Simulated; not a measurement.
# TaBr4: one candidate of a structure search, part 2 of 4

Aim: relax a trial structure of TaBr4 and see where it ends.

DFT PBE, scalar-relativistic, plane waves, PAW. The steps go on from the part before.

**4. Coarse relaxation**

Input file input.yaml:

```yaml
crystal:
  lattice:
    - [5.12735782, 0.0, 0.0]
    - [-2.56367891, 4.44042213, 0.0]
    - [0.0, 0.0, 8.20334742]
  atoms:
    - { symbol: Ta, position: [0.0, 0.0, 0.5], spin: 1.0 }
    - { symbol: Br, position: [0.0, 0.0, 0.0] }
    - { symbol: Br, position: [0.5, 0.0, 0.5] }
    - { symbol: Br, position: [0.0, 0.5, 0.5] }
    - { symbol: Br, position: [0.5, 0.5, 0.5] }
basis:
  ecutwfc: 420
kpoints:
  mp_grid: { grid: [6, 6, 2] }
hamiltonian:
  xc: pbe
scf:
  occupations: { method: gaussian, width: 0.1 }
  lower_state_search: "off"
output:
  forces: true
  stress: true
  eigenvalues: true
  populations: true
magnetization:
  spin_polarized: true
relax:
  adjacent_minimum: "off"
  f_tol: 0.04
  max_steps: 70
  cell: { stress_tol: 0.4 }
```

On the command line:

```
dft run input.yaml --threads 1 --pin off --max-ram 2560MiB --backend cpu --events-out ev --progress --plain --runs-dir out
```

Standard output:

```text
Warning: RAYON_NUM_THREADS=1 ignored (pool sized by the plan → 1); use --threads N
Engine: dft, aarch64-unknown-linux-gnu
Pseudopotentials: kind: paw
Pseudopotential: Ta, paw, valence charge 13, recommended cutoff 420 eV (normal), Ta.paw
Pseudopotential: Br, paw, valence charge 7, recommended cutoff 420 eV (normal), Br.paw
Functional definition: PBE
  parameter kappa = 0.804
  parameter beta = 0.06672455060314922
  exchange = pbe_x(kappa = kappa, mu = beta*pi^2/3)
  correlation = pbe_c(beta = beta)
Crystal: 5 atoms, lattice volume = 186.771 Å³
Basis set: ecut = 420 eV, 3669 PW (Γ), exchange–correlation on 72×72×120 points (8 copies of the dense FFT grid, shifted against one another)
Bands: 26, of which v1, the nominal top of the filled ones, is band 21 counted from 1 (20 counted from 0)
Symmetry: 24 space group operations
Space group: P6/mmm (ITA 191), of the structure as read, at distance tolerance 5.7e-5 Å
Magnetic group: BNS 191.233 (UNI 1463), of the structure as read, at distance tolerance 5.7e-5 Å
k-points: 14 of 72
Non-local potential: Ta, projectors of the file, l = 0: 3, l = 1: 2, l = 2: 2, l = 3: 1
Non-local potential: Br, projectors of the file, l = 0: 2, l = 1: 2, l = 2: 2
PAW form: soft (Blöchl's): semilocal exchange-correlation on the pseudo side does not see the compensation charge
PAW one-centre angular grid: Ta, 590 points (default); XC on 64 Gauss nodes
PAW one-centre angular grid: Br, 110 points (default); XC on 64 Gauss nodes
Initial density: superposition of atomic densities (chi_scale 0.1, normalization cell, long waves kept (reshape's long-wave potential 0.13 eV rms))
Starting moments: Σ|m| = 1 μB on 1 of 5 sites
Initial wavefunctions: pseudopotential atomic-orbital guess
Functional: x = pbe(κ = 0.804, μ = 0.2195149727645171), c = pbe(β = 0.06672455060314922)
SCF iter   1: F=—  HF=-21060.360819 eV  |F-HF|=—  |Δ(HF+E_count)|=         —  Δρ=3.56e-2 (↑2.86e-2 ↓3.56e-2)  dr2=2.16e1  dr2_m=1.46e-1  M=0.829 μB ∫|m|=0.867 μB  β_m=0.30  ethr=3.10e-3  ⟨swp⟩=7.2  Hψ=3778  notcnv=0
preconditioner: auto → none  [metal: Δε(μ)=0.054 eV  Ē_g=7.963 eV  σ=0.100 eV  W_gap=0.30  n_scr=34 (ndim 8)  ℏωp=15.5 eV  f_vac=0.271  D(μ)=6.25/eV (n_scr^D=42)  sad-step TF]
SCF iter   2: F=—  HF=-21057.756553 eV  |F-HF|=—  |Δ(HF+E_count)|=    2.60e0  Δρ=1.15e-2 (↑8.58e-3 ↓1.15e-2)  dr2=2.35e0  dr2_m=6.77e-2  M=0.828 μB ∫|m|=0.867 μB  β_m=0.30  ethr=3.10e-3  ⟨swp⟩=3.0  Hψ=1636  notcnv=0  defer=8
SCF iter   3: F=—  HF=-21057.298579 eV  |F-HF|=—  |Δ(HF+E_count)|=   4.58e-1  Δρ=1.58e-2 (↑1.34e-2 ↓1.58e-2)  dr2=5.68e0  dr2_m=4.66e-2  M=0.744 μB ∫|m|=0.863 μB  β_m=0.30  ethr=3.10e-3  ⟨swp⟩=2.2  Hψ=1120  notcnv=0  defer=10
SCF iter   4: F=—  HF=-21057.319631 eV  |F-HF|=—  |Δ(HF+E_count)|=   2.11e-2  Δρ=5.86e-3 (↑5.20e-3 ↓5.86e-3)  dr2=8.63e-1  dr2_m=1.92e-2  M=0.929 μB ∫|m|=1.018 μB  β_m=0.30  ethr=3.10e-3  ⟨swp⟩=2.1  Hψ=1094  notcnv=0  defer=3
SCF iter   5: F=—  HF=-21057.222277 eV  |F-HF|=—  |Δ(HF+E_count)|=   9.74e-2  Δρ=8.77e-3 (↑7.77e-3 ↓8.77e-3)  dr2=1.08e0  dr2_m=2.22e-2  M=1.187 μB ∫|m|=1.285 μB  β_m=1.00  ethr=2.11e-3  ⟨swp⟩=2.6  Hψ=1264  notcnv=0  defer=9
SCF iter   6: F=—  HF=-21057.180077 eV  |F-HF|=—  |Δ(HF+E_count)|=   4.22e-2  Δρ=3.77e-3 (↑2.70e-3 ↓3.77e-3)  dr2=6.90e-2  dr2_m=1.12e-2  M=1.386 μB ∫|m|=1.624 μB  β_m=1.00  ethr=2.11e-3  ⟨swp⟩=1.9  Hψ=1016  notcnv=0  defer=10
SCF iter   7: F=—  HF=-21057.216150 eV  |F-HF|=—  |Δ(HF+E_count)|=   3.61e-2  Δρ=6.93e-3 (↑6.93e-3 ↓1.43e-3)  dr2=2.41e-1  dr2_m=2.24e-2  M=1.597 μB ∫|m|=1.998 μB  β_m=1.00  ethr=1.68e-4  ⟨swp⟩=2.0  Hψ=1200  notcnv=0  defer=10
SCF iter   8: F=—  HF=-21057.248263 eV  |F-HF|=—  |Δ(HF+E_count)|=   3.21e-2  Δρ=5.27e-3 (↑5.27e-3 ↓2.21e-3)  dr2=1.49e-1  dr2_m=1.52e-2  M=1.851 μB ∫|m|=2.249 μB  β_m=1.00  ethr=1.68e-4  ⟨swp⟩=1.8  Hψ=987  notcnv=0  defer=9
SCF iter   9: F=—  HF=-21057.264547 eV  |F-HF|=—  |Δ(HF+E_count)|=   1.63e-2  Δρ=3.16e-3 (↑3.16e-3 ↓2.66e-3)  dr2=7.69e-2  dr2_m=1.06e-2  M=2.055 μB ∫|m|=2.570 μB  β_m=1.00  ethr=1.68e-4  ⟨swp⟩=2.4  Hψ=1367  notcnv=0  defer=12
SCF iter  10: F=—  HF=-21057.285862 eV  |F-HF|=—  |Δ(HF+E_count)|=   2.13e-2  Δρ=3.05e-3 (↑3.05e-3 ↓1.23e-3)  dr2=2.46e-2  dr2_m=6.40e-3  M=2.239 μB ∫|m|=2.732 μB  β_m=1.00  ethr=1.68e-4  ⟨swp⟩=1.9  Hψ=919  notcnv=0  defer=12
SCF iter  11: F=—  HF=-21057.293150 eV  |F-HF|=—  |Δ(HF+E_count)|=   7.29e-3  Δρ=1.10e-3 (↑1.10e-3 ↓7.70e-4)  dr2=2.27e-2  dr2_m=5.78e-4  M=2.291 μB ∫|m|=2.776 μB  β_m=1.00  ethr=6.01e-5  ⟨swp⟩=2.3  Hψ=1221  notcnv=0  defer=12
SCF iter  12: F=—  HF=-21057.294973 eV  |F-HF|=—  |Δ(HF+E_count)|=   1.82e-3  Δρ=1.49e-3 (↑1.49e-3 ↓6.79e-4)  dr2=1.17e-2  dr2_m=8.00e-4  M=2.298 μB ∫|m|=2.849 μB  β_m=1.00  ethr=5.54e-5  ⟨swp⟩=1.0  Hψ=722  notcnv=0  defer=12
SCF iter  13: F=—  HF=-21057.295207 eV  |F-HF|=—  |Δ(HF+E_count)|=   2.34e-4  Δρ=7.36e-4 (↑7.36e-4 ↓2.07e-4)  dr2=3.96e-3  dr2_m=2.65e-4  M=2.278 μB ∫|m|=2.879 μB  β_m=0.30  ethr=2.84e-5  ⟨swp⟩=2.2  Hψ=936  notcnv=0  defer=12
SCF iter  14: F=—  HF=-21057.295605 eV  |F-HF|=—  |Δ(HF+E_count)|=   3.98e-4  Δρ=2.35e-4 (↑2.35e-4 ↓1.65e-4)  dr2=3.60e-4  dr2_m=3.24e-5  M=2.295 μB ∫|m|=2.864 μB  β_m=1.00  ethr=9.66e-6  ⟨swp⟩=1.4  Hψ=765  notcnv=0  defer=12
SCF iter  15: F=—  HF=-21057.295944 eV  |F-HF|=—  |Δ(HF+E_count)|=   3.39e-4  Δρ=3.13e-4 (↑3.13e-4 ↓8.33e-5)  dr2=5.22e-4  dr2_m=5.47e-5  M=2.301 μB ∫|m|=2.889 μB  β_m=1.00  ethr=8.78e-7  ⟨swp⟩=2.1  Hψ=1113  notcnv=0  defer=12
SCF iter  16: F=—  HF=-21057.296063 eV  |F-HF|=—  |Δ(HF+E_count)|=   1.19e-4  Δρ=7.00e-5 (↑7.00e-5 ↓4.60e-5)  dr2=2.03e-5  dr2_m=2.98e-6  M=2.307 μB ∫|m|=2.890 μB  β_m=0.30  ethr=8.78e-7  ⟨swp⟩=1.9  Hψ=830  notcnv=0  defer=12
Mixer restart at iter 16: flushing history
spin-set hold released at iteration 16 (site moments' squared step at or under half its running peak, from the soft ceiling on): the magnetisation degrees of freedom join the quasi-Newton model from the next iteration; the mixer history was flushed
SCF iter  17: F=—  HF=-21057.296057 eV  |F-HF|=—  |Δ(HF+E_count)|=   5.74e-6  Δρ=6.70e-5 (↑6.70e-5 ↓5.15e-5)  dr2=3.21e-5  dr2_m=3.64e-6  M=2.310 μB ∫|m|=2.891 μB  β_m=0.48  ethr=4.96e-8  ⟨swp⟩=2.3  Hψ=1134  notcnv=0  defer=12
SCF iter  18: F=—  HF=-21057.296140 eV  |F-HF|=—  |Δ(HF+E_count)|=   8.28e-5  Δρ=1.86e-4 (↑1.86e-4 ↓6.37e-5)  dr2=4.60e-4  dr2_m=8.28e-6  M=2.305 μB ∫|m|=2.897 μB  β_m=0.48  ethr=4.96e-8  ⟨swp⟩=2.3  Hψ=1299  notcnv=0  defer=12
SCF iter  19: F=—  HF=-21057.296343 eV  |F-HF|=—  |Δ(HF+E_count)|=   2.03e-4  Δρ=4.72e-4 (↑4.72e-4 ↓1.23e-4)  dr2=3.59e-3  dr2_m=6.23e-5  M=2.320 μB ∫|m|=2.872 μB  β_m=0.28  ethr=4.96e-8  ⟨swp⟩=2.8  Hψ=1372  notcnv=0  defer=12  recentre
SCF iter  20: F=—  HF=-21057.296133 eV  |F-HF|=—  |Δ(HF+E_count)|=   2.10e-4  Δρ=7.63e-5 (↑7.63e-5 ↓2.73e-5)  dr2=7.30e-5  dr2_m=1.86e-6  M=2.309 μB ∫|m|=2.896 μB  β_m=0.59  ethr=4.96e-8  ⟨swp⟩=3.0  Hψ=1583  notcnv=0  defer=12
SCF iter  21: F=—  HF=-21057.296134 eV  |F-HF|=—  |Δ(HF+E_count)|=   9.42e-7  Δρ=2.98e-5 (↑2.98e-5 ↓8.60e-6)  dr2=9.56e-6  dr2_m=3.59e-7  M=2.312 μB ∫|m|=2.896 μB  β_m=0.55  ethr=4.96e-8  ⟨swp⟩=1.0  Hψ=746  notcnv=0  defer=12
SCF iter  22: F=—  HF=-21057.296134 eV  |F-HF|=—  |Δ(HF+E_count)|=   9.14e-8  Δρ=9.76e-6 (↑9.76e-6 ↓4.13e-6)  dr2=6.09e-7  dr2_m=7.11e-8  M=2.313 μB ∫|m|=2.896 μB  β_m=0.78  ethr=2.33e-8  ⟨swp⟩=1.1  Hψ=717  notcnv=0  defer=12
iter 23 did not close the SCF: its close was put off for a magnetic moment that had not settled (scf_convergence_deferred on its scf_iter line)
SCF iter  23: F=-21057.296134 eV  HF=-21057.296134 eV  |F-HF|=5.54e-8  |Δ(HF+E_count)|=   9.05e-8  Δρ=3.66e-6 (↑3.66e-6 ↓1.36e-6)  dr2=6.83e-8  dr2_m=9.19e-9  M=2.314 μB ∫|m|=2.897 μB  β_m=0.78  ethr=2.44e-10  ⟨swp⟩=6.8  Hψ=3446  notcnv=0
SCF iter  24: F=-21057.296134 eV  HF=-21057.296134 eV  |F-HF|=8.17e-9  |Δ(HF+E_count)|=   4.47e-9  Δρ=1.83e-6 (↑1.83e-6 ↓5.14e-7)  dr2=1.12e-8  dr2_m=2.24e-9  M=2.314 μB ∫|m|=2.897 μB  ethr=1.67e-10  ⟨swp⟩=2.7  Hψ=2451  notcnv=0
SCF 1 converged in 24 iterations: F = -21057.296134 eV  dr2 = 1.12e-8
relax step   1: F+E_penalty+E_count = -21057.29613382 eV  Δ(F+E_penalty+E_count) = +0.000e0 eV  max|allowed force component| = 1.689e-30 eV/Å  Δτ_max = 0.0000 Å  P = +15.226 GPa  Ω = 186.771 Å³  (24 SCF iters, dr2 threshold 1.00e-7 eV, accepted)
[... from here on, the SCF cycles and remarks between the steps are left out ...]
relax step   2: F+E_penalty+E_count = -21059.58670790 eV  Δ(F+E_penalty+E_count) = -2.291e0 eV  max|allowed force component| = 1.198e-30 eV/Å  Δτ_max = 0.0000 Å  P = +7.310 GPa  Ω = 202.633 Å³  energy of the carried Pulay correction = -1.518e-3 eV  (15 SCF iters, dr2 threshold 5.00e-7 eV, accepted)
relax step   3: F+E_penalty+E_count = -21060.86655086 eV  Δ(F+E_penalty+E_count) = -1.280e0 eV  max|allowed force component| = 1.065e-30 eV/Å  Δτ_max = 0.0000 Å  P = +2.074 GPa  Ω = 215.446 Å³  energy of the carried Pulay correction = -2.700e-3 eV  (17 SCF iters, dr2 threshold 5.00e-7 eV, accepted)
relax step   4: F+E_penalty+E_count = -21061.57160399 eV  Δ(F+E_penalty+E_count) = -7.051e-1 eV  max|allowed force component| = 1.157e-30 eV/Å  Δτ_max = 0.0000 Å  P = -1.470 GPa  Ω = 222.964 Å³  energy of the carried Pulay correction = -3.428e-3 eV  (14 SCF iters, dr2 threshold 5.00e-7 eV, accepted)
relax step   5: F+E_penalty+E_count = -21062.02201442 eV  Δ(F+E_penalty+E_count) = -4.504e-1 eV  max|allowed force component| = 3.392e-30 eV/Å  Δτ_max = 0.0000 Å  P = -2.608 GPa  Ω = 216.940 Å³  energy of the carried Pulay correction = -3.029e-3 eV  (12 SCF iters, dr2 threshold 5.00e-7 eV, accepted)
relax step   6: F+E_penalty+E_count = -21062.52516949 eV  Δ(F+E_penalty+E_count) = -5.032e-1 eV  max|allowed force component| = 1.104e-30 eV/Å  Δτ_max = 0.0000 Å  P = -2.841 GPa  Ω = 205.409 Å³  energy of the carried Pulay correction = -2.125e-3 eV  (12 SCF iters, dr2 threshold 5.00e-7 eV, accepted)
relax step   7: F+E_penalty+E_count = -21063.06953663 eV  Δ(F+E_penalty+E_count) = -5.444e-1 eV  max|allowed force component| = 1.893e-30 eV/Å  Δτ_max = 0.0000 Å  P = -2.605 GPa  Ω = 192.491 Å³  energy of the carried Pulay correction = -1.027e-3 eV  (12 SCF iters, dr2 threshold 5.00e-7 eV, accepted)
relax step   8: F+E_penalty+E_count = -21063.59504563 eV  Δ(F+E_penalty+E_count) = -5.255e-1 eV  max|allowed force component| = 4.247e-30 eV/Å  Δτ_max = 0.0000 Å  P = -2.282 GPa  Ω = 181.331 Å³  energy of the carried Pulay correction = -2.557e-5 eV  (13 SCF iters, dr2 threshold 5.00e-7 eV, accepted)
relax step   9: F+E_penalty+E_count = -21064.04643085 eV  Δ(F+E_penalty+E_count) = -4.514e-1 eV  max|allowed force component| = 4.733e-30 eV/Å  Δτ_max = 0.0000 Å  P = -1.388 GPa  Ω = 169.360 Å³  energy of the carried Pulay correction = +1.132e-3 eV  (15 SCF iters, dr2 threshold 5.00e-7 eV, accepted)
relax step  10: F+E_penalty+E_count = -21064.34397669 eV  Δ(F+E_penalty+E_count) = -2.975e-1 eV  max|allowed force component| = 8.309e-30 eV/Å  Δτ_max = 0.0000 Å  P = -0.265 GPa  Ω = 157.963 Å³  energy of the carried Pulay correction = +2.308e-3 eV  (13 SCF iters, dr2 threshold 5.00e-7 eV, accepted)
relax step  11: F+E_penalty+E_count = -21064.33231885 eV  Δ(F+E_penalty+E_count) = +1.166e-2 eV  max|allowed force component| = 2.787e-30 eV/Å  Δτ_max = 0.0000 Å  P = +0.843 GPa  Ω = 153.963 Å³  energy of the carried Pulay correction = +2.738e-3 eV  (10 SCF iters, dr2 threshold 5.00e-7 eV, rejected (line search))
relax step  12: F+E_penalty+E_count = -21064.35313917 eV  Δ(F+E_penalty+E_count) = -9.162e-3 eV  max|allowed force component| = 1.547e-30 eV/Å  Δτ_max = 0.0000 Å  P = -0.033 GPa  Ω = 156.874 Å³  energy of the carried Pulay correction = +2.420e-3 eV  (12 SCF iters, accepted)
relax step  13: F+E_penalty+E_count = -21064.37276965 eV  Δ(F+E_penalty+E_count) = -1.963e-2 eV  max|allowed force component| = 1.423e-30 eV/Å  Δτ_max = 0.0000 Å  P = +0.169 GPa  Ω = 156.874 Å³  stress off target by 3.51e-1 GPa  SCF on the basis re-selected at this cell (its energy is not comparable with the rows above)  (6 SCF iters)
basis re-selected at this cell: Δ(F+E_penalty+E_count) = -1.963e-2 eV, ΔP = +0.201 GPa vs the last step (what re-selecting the basis moved, of the pressure what is left beyond the Pulay correction that the steps carried, after the strain that the cell walked since its last selection, with what the two solves' SCF thresholds leave and, on support functions, any second-order correction that the steps lacked; it is no measure of the basis error at this ecutwfc). The dense FFT grid was sized anew with the basis: this SCF ran on 45×45×36 points, the steps before it on 36×36×60, so part of this shift can come from that change (see relax.cell in the input reference). This SCF's stress stands 3.51e-1 GPa from its target on what of the cell is left free (relax.cell.stress_tol is 4.00e-1 GPa) and its largest allowed force component is 1.42e-30 eV/Å (relax.f_tol is 4.00e-2 eV/Å): within both
SCF converged after 6 iterations
Magnetization: 1.4576 μB (21.2288 up, 19.7712 down)
Absolute magnetization: 1.6389 μB (∫|ρ↑−ρ↓|, with the PAW one-centre terms)
Spin contamination: 0.0392 ħ² per cell (⟨S²⟩ above its minimum at these occupations)
Per-site moments (μB) at R_I (Å): [(0.7628793414124533, 1.0294553993006494), (-0.03428559529835881, 1.0294553993006494), (0.056645802439060006, 1.2425020421198982), (0.056645802439060866, 1.2425020421198982), (0.05664580243906008, 1.2425020421198982)]
Free energy (F): -21064.372770 eV
Harris-Foulkes:  -21064.372770 eV  (|F-HF|=1.32e-9)
Internal energy: -21064.348363 eV  (E = F + TS)
E sigma→0 (E₀):  -21064.360567 eV
Entropy (-TS):   -0.024406 eV (-4.881 meV/atom)
Fermi energy:    4.883246 eV
--- Per-component energies (eV) ---
  E_band       = -362.818863
  E_kinetic    = 895.566787
  E_local      = -2388.797289  (includes V_loc(G=0)·N_el)
  E_nonlocal   = 294.766857
  E_hartree    = 803.297037
  E_xc         = -1271.378988
  E_vxc        = -611.924519  (∫ρ·V_xc dr)
  E_paw        = -17383.170888  (= ΣΔE_a)
  E_vpaw       = -159.024931  (= ΣTr[D̂ρ^β])
  E_aug_tail   = 0.000128  (compensation charges beyond the density's cutoff)
  E_ewald      = -2014.632009
  E_smearing   = -0.024406  (= −TS)
  E_closure    = -0.000000  (closes the sum)
  Σ components = -21064.372770   (vs F -21064.372770, Δ=0.00e0)
--- Forces (eV/Å), atoms counted from 1 ---
  atom   1  Ta    -0.00000000     0.00000000     0.00000000
  atom   2  Br     0.00000000     0.00000000     0.00000000
  atom   3  Br     0.00000000    -0.00000000     0.00000000
  atom   4  Br     0.00000000     0.00000000     0.00000000
  atom   5  Br     0.00000000     0.00000000     0.00000000
  max |Σ_I F_I| component: 3.40e-30 eV/Å
--- Stress (GPa, compression-positive) ---
        0.351174      -0.000000       0.000000
        0.000000       0.351174       0.000000
        0.000000       0.000000      -0.196601
  P = ⅓ Tr σ = 0.1686 GPa (1.686 kbar)
--- Band table (eV; the first three rows and the last of 28) ---
  k-point 0 ↑: bands = ["-64.9336", "-31.4852", "-31.4492", "-31.4492", "-11.8369", "-11.1011", "-9.5770", "-9.5770", "-0.9565", "-0.5926", "-0.5926", "-0.3351", "1.5038", "1.5038", "1.7275", "2.9781", "2.9781", "3.7046", "3.7121", "3.7121", "4.2164", "4.4771", "4.4771", "5.2244", "5.2244", "5.8079"]
[... 3 lines left out ...]
--- Relaxed structure (12 steps of the walk, 11 accepted, 1 SCFs on fresh bases) ---
  F+E_penalty+E_count = -21064.37276965 eV   max|allowed force component| = 1.423e-30 eV/Å   (the final SCF, on the basis selected at the relaxed cell)
  cell:  # Å, volume = 156.8738 Å³
    - [6.02425232542981, 6.932282382059898e-34, 0.0]
    - [-3.012126162714905, 5.217155552629694, 0.0]
    - [0.0, 0.0, 4.991298905700119]
  atoms:
    - { symbol: Ta, position: [-2.1302490978437175e-35, 5.351273441847318e-35, 0.5] }
    - { symbol: Br, position: [-3.185173449427339e-35, 5.777376107867455e-36, 0.0] }
    - { symbol: Br, position: [0.5, 5.546111639033462e-35, 0.5] }
    - { symbol: Br, position: [0.0, 0.5, 0.5] }
    - { symbol: Br, position: [0.5, 0.5, 0.5] }
--- Löwdin populations: 5 sites ---
  site symbol       q [e]    m [muB]
     0     Ta     12.3673     1.3192
     1     Br      6.9478    -0.0689
     2     Br      7.1603     0.0599
     3     Br      7.1603     0.0599
     4     Br      7.1603     0.0599
  spilling = 0.004974 (of n_electrons = 41.000000)
```

Wall time 2.7 min (1 thread of Arm Neoverse V1, shared host); peak memory 0.48 GiB.

Step by step:

| step | E - E(step 1) (eV/cell) | largest force component (eV/Å) | pressure (GPa) | volume (Å³) |
| --- | --- | --- | --- | --- |
| 1 | 0.0000 | 0.0000 | 15.23 | 186.77 |
| 2 | -2.2906 | 0.0000 | 7.31 | 202.63 |
| 3 | -3.5704 | 0.0000 | 2.07 | 215.45 |
| 4 | -4.2755 | 0.0000 | -1.47 | 222.96 |
| 5 | -4.7259 | 0.0000 | -2.61 | 216.94 |
| 6 | -5.2290 | 0.0000 | -2.84 | 205.41 |
| 7 | -5.7734 | 0.0000 | -2.60 | 192.49 |
| 8 | -6.2989 | 0.0000 | -2.28 | 181.33 |
| 9 | -6.7503 | 0.0000 | -1.39 | 169.36 |
| 10 | -7.0478 | 0.0000 | -0.26 | 157.96 |
| 11 | -7.0362 | 0.0000 | 0.84 | 153.96 |
| 12 | -7.0570 | 0.0000 | -0.03 | 156.87 |
| 13 | -7.0766 | 0.0000 | 0.17 | 156.87 |

Step 1 is the start. Step 13 repeats the geometry before it on a plane-wave basis chosen anew for that cell, so its energy need not be comparable with the rows above. Step 11 was tried and not accepted.

|  | before | after | change |
| --- | --- | --- | --- |
| a (Å) | 5.127 | 6.024 | +17.5 % |
| b (Å) | 5.127 | 6.024 | +17.5 % |
| c (Å) | 8.203 | 4.991 | -39.2 % |
| volume (Å³/atom) | 37.35 | 31.37 | -16.0 % |
| shortest distance (Å) | 2.564 | 2.496 | -2.7 % |
| space group (0.01 Å) | P6/mmm | P6/mmm | same |

Forces and stress were held to the start's 24 operations: a distortion of lower symmetry was not tested.

By site:

| atom | moment in the atom's sphere (μB) | Löwdin electrons |
| --- | --- | --- |
| Ta1 | 0.76 | 12.37 |
| Br2 | -0.03 | 6.95 |
| Br3 | 0.06 | 7.16 |
| Br4 | 0.06 | 7.16 |
| Br5 | 0.06 | 7.16 |

The Löwdin counts miss 0.20 of the 41 electrons, which the atomic orbitals do not span, so they are no charges.

[end of part 2 of 4]
